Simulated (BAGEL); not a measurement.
**C2H4BN (SMILES CBC#N) at PBE0/cc-pVDZ (density fitting with qzvpp-jkfit)**

Aim: the energy change on altering one bond length of C2H4BN at PBE0/cc-pVDZ (density fitting with qzvpp-jkfit), from 2 runs. 

The calculation is run with BAGEL 1.2.2.

6 further runs of the same task are left out: 3 that didn't finish, 3 set aside as unsound or not needed.

**1. The structure to begin with**

The species is C2H4BN (8 atoms), meant as a singlet with charge 0. As SMILES, `CBC#N`. The shape is that of a PBE0-D4/def2-TZVP optimisation.

Bond lengths: C1–B2 1.547 Å, B2–C3 1.537 Å, C3–N4 1.153 Å, C1–H5 1.098 Å, C1–H6 1.089 Å, C1–H7 1.098 Å, B2–H8 1.193 Å. Angles: C1–B2–C3 119.6°, B2–C3–N4 179.9°, C1–B2–H8 124.2°, C3–B2–H8 116.2°, B2–C1–H5 109.5°, B2–C1–H6 114.6°, B2–C1–H7 109.6°, H5–C1–H6 109.2°, H5–C1–H7 104.2°, H6–C1–H7 109.2°.

**2. The energy at PBE0/cc-pVDZ (density fitting with qzvpp-jkfit)**

Input file calc.json:

```json
{ "bagel" : [

{
  "title" : "molecule",
  "basis" : "cc-pvdz.json",
  "df_basis" : "qzvpp-jkfit",
  "angstrom" : "true",
  "geometry" : [
    { "atom" : "C", "xyz" : [   -0.712200,    0.690600,   -0.242100 ] },
    { "atom" : "B", "xyz" : [   -0.017500,   -0.507000,    0.447700 ] },
    { "atom" : "C", "xyz" : [    1.412700,   -0.893300,    0.039800 ] },
    { "atom" : "N", "xyz" : [    2.486100,   -1.185100,   -0.264600 ] },
    { "atom" : "H", "xyz" : [   -0.733800,    0.527300,   -1.327200 ] },
    { "atom" : "H", "xyz" : [   -1.722600,    0.892900,    0.109100 ] },
    { "atom" : "H", "xyz" : [   -0.099700,    1.592700,   -0.116800 ] },
    { "atom" : "H", "xyz" : [   -0.520700,   -1.175200,    1.298500 ] }
  ]
},
{ "title" : "ks", "xc_func" : "pbe0" },
{ "title" : "print", "file" : "orbitals.molden", "orbitals" : "true" }

]}
```

The basis set cc-pVDZ is read from a file made from the Basis Set Exchange's data (not shown).

Launch:

```bash
BAGEL_NUM_THREADS=1 BAGEL calc.json > calc.out
```

Output:

```text
* using 1 threads per process

  ===============================================================
  ===============================================================

  *** Geometry ***

  { "atom" : "C", "xyz" : [     -1.345863,      1.305045,     -0.457503 ] },
  { "atom" : "B", "xyz" : [     -0.033070,     -0.958091,      0.846030 ] },
  { "atom" : "C", "xyz" : [      2.669616,     -1.688092,      0.075211 ] },
  { "atom" : "N", "xyz" : [      4.698048,     -2.239514,     -0.500022 ] },
  { "atom" : "H", "xyz" : [     -1.386681,      0.996453,     -2.508045 ] },
  { "atom" : "H", "xyz" : [     -3.255242,      1.687336,      0.206169 ] },
  { "atom" : "H", "xyz" : [     -0.188406,      3.009767,     -0.220720 ] },
  { "atom" : "H", "xyz" : [     -0.983980,     -2.220806,      2.453809 ] },

  Number of auxiliary basis functions:      374

  Since a DF basis is specified, we compute 2- and 3-index integrals:
    o Being stored without compression. Storage requirement is 0.017 GB

  Number of basis functions:       76
  Number of electrons      :       28

    * METHOD: MOLECULE                             0.11

  *** Kohn-Sham DFT ***

    * Removing 14302 points whose weight is below 1.00e-10
    * Grid points: 104946

  === Nuclear Repulsion ===
    85.4298655156

       - DIIS with orbital gradients will be used.

  === KS iteration (pbe0 / cc-pvdz.json) ===
      0       -124.34455014          0.09517062           0.21
      1       -112.13558752          0.16880453           0.20
      2       -106.04348494          0.12707039           0.20
      3       -130.24710291          0.12176668           0.20
      4       -154.14019322          0.08593253           0.20
      5       -150.88993206          0.09923576           0.20
      6       -149.60150270          0.10819803           0.20
      7       -157.02317812          0.04827260           0.20
      8       -157.60991981          0.03089854           0.20
      9       -157.97512278          0.01005066           0.21
     10       -157.98877874          0.00756376           0.20
     11       -158.00870176          0.00255039           0.20
     12       -158.01092037          0.00075816           0.20
     13       -158.01112345          0.00011210           0.20
     14       -158.01112743          0.00003076           0.20
     15       -158.01112779          0.00000765           0.20
     16       -158.01112781          0.00000286           0.20
     17       -158.01112781          0.00000053           0.20
     18       -158.01112781          0.00000008           0.20
     19       -158.01112781          0.00000010           0.20
     20       -158.01112781          0.00000002           0.20
     21       -158.01112781          0.00000001           0.20
    * SCF iteration converged.

    * Permanent dipole moment:
           (    1.124711,    -0.554096,    -0.100387) a.u.

    * METHOD: KS                                   4.83

    * METHOD: PRINT                                0.01

  ===============================================================
```

Run time: 5.1 s. Hardware: 1 thread of Arm Neoverse V2, shared host; peak memory 0.36 GiB.

**3. The distorted shape, same level**

Input file dft.json:

```json
{ "bagel": [

{
  "title": "molecule",
  "basis": "cc-pvdz.json",
  "df_basis": "qzvpp-jkfit",
  "angstrom": true,
  "geometry": [
    { "atom": "C", "xyz": [      -0.694919,       0.821246,       0.626023 ] },
    { "atom": "B", "xyz": [      -0.000219,      -0.376354,       1.315823 ] },
    { "atom": "C", "xyz": [       1.429981,      -0.762654,       0.907923 ] },
    { "atom": "N", "xyz": [       2.503381,      -1.054454,       0.603523 ] },
    { "atom": "H", "xyz": [      -0.733800,       0.527300,      -1.327200 ] },
    { "atom": "H", "xyz": [      -1.705319,       1.023546,       0.977223 ] },
    { "atom": "H", "xyz": [      -0.082419,       1.723346,       0.751323 ] },
    { "atom": "H", "xyz": [      -0.503419,      -1.044554,       2.166623 ] }
  ]
},

{ "title": "ks", "xc_func": "pbe0" },

{ "title": "print", "file": "orbitals.molden", "orbitals": true }

]}
```

The basis set cc-pVDZ is read from a file made from the Basis Set Exchange's data (not shown).

Launch:

```bash
BAGEL_NUM_THREADS=1 BAGEL dft.json > dft.out
```

Output:

```text
* using 1 threads per process

  ===============================================================
  ===============================================================

  *** Geometry ***

  { "atom" : "C", "xyz" : [     -1.313207,      1.551930,      1.183012 ] },
  { "atom" : "B", "xyz" : [     -0.000414,     -0.711206,      2.486545 ] },
  { "atom" : "C", "xyz" : [      2.702272,     -1.441207,      1.715726 ] },
  { "atom" : "N", "xyz" : [      4.730704,     -1.992629,      1.140493 ] },
  { "atom" : "H", "xyz" : [     -1.386681,      0.996453,     -2.508045 ] },
  { "atom" : "H", "xyz" : [     -3.222586,      1.934222,      1.846684 ] },
  { "atom" : "H", "xyz" : [     -0.155749,      3.256652,      1.419795 ] },
  { "atom" : "H", "xyz" : [     -0.951324,     -1.973921,      4.094324 ] },

  Number of auxiliary basis functions:      374

  Since a DF basis is specified, we compute 2- and 3-index integrals:
    o Being stored without compression. Storage requirement is 0.017 GB

  Number of basis functions:       76
  Number of electrons      :       28

    * METHOD: MOLECULE                             0.11

  *** Kohn-Sham DFT ***

    * Removing 13485 points whose weight is below 1.00e-10
    * Grid points: 105763

  === Nuclear Repulsion ===
    83.4157587749

       - DIIS with orbital gradients will be used.

  === KS iteration (pbe0 / cc-pvdz.json) ===
      0       -124.81307682          0.09357516           0.21
      1       -114.01536778          0.15799654           0.20
      2       -107.20206514          0.12597379           0.21
      3       -132.67547831          0.11172441           0.20
      4       -149.95598801          0.10425145           0.20
      5       -144.54510718          0.12138837           0.20
      6       -145.51970113          0.12545817           0.20
      7       -155.03301009          0.06648531           0.20
      8       -155.64420991          0.06452866           0.20
      9       -150.01456268          0.11350704           0.21
     10       -157.66227221          0.02276719           0.21
     11       -157.80978150          0.01383652           0.20
     12       -157.86872136          0.00598830           0.21
     13       -157.88546073          0.00171094           0.22
     14       -157.88606212          0.00105170           0.21
     15       -157.88655271          0.00012786           0.20
     16       -157.88656043          0.00003093           0.21
     17       -157.88656087          0.00000897           0.21
     18       -157.88656091          0.00000281           0.21
     19       -157.88656091          0.00000112           0.20
     20       -157.88656091          0.00000057           0.20
     21       -157.88656091          0.00000037           0.20
     22       -157.88656091          0.00000014           0.21
     23       -157.88656091          0.00000006           0.20
     24       -157.88656091          0.00000001           0.21
     25       -157.88656091          0.00000001           0.20
    * SCF iteration converged.

    * Permanent dipole moment:
           (    1.148993,    -0.611722,    -0.240920) a.u.

    * METHOD: KS                                   5.79

    * METHOD: PRINT                                0.01

  ===============================================================
```

Run time: 6.3 s. Hardware: 1 thread of Arm Neoverse V2, shared host; peak memory 0.37 GiB.

**4. Summary of results**

At PBE0/cc-pVDZ (density fitting with qzvpp-jkfit):

| quantity | value |
| --- | --- |
| first shape: total energy | -158.01113 Eh |
| first shape: dipole moment | 3.20 D |
| first shape: HOMO energy | -9.26 eV |
| first shape: LUMO energy | -2.53 eV |
| first shape: HOMO–LUMO gap | 6.73 eV |
| distorted shape: total energy | -157.88656 Eh |
| distorted shape: dipole moment | 3.36 D |
| distorted shape: HOMO energy | -8.79 eV |
| distorted shape: LUMO energy | -3.47 eV |
| distorted shape: HOMO–LUMO gap | 5.32 eV |
| energy change with the C1–H5 bond stretched from 1.098 to 1.976 Å | 3.390 eV |

**Reading.** With the C1–H5 bond stretched from 1.098 to 1.976 Å the energy rises by 3.39 eV (327 kJ/mol). The first shape isn't relaxed at this level, so the change isn't measured from a minimum.
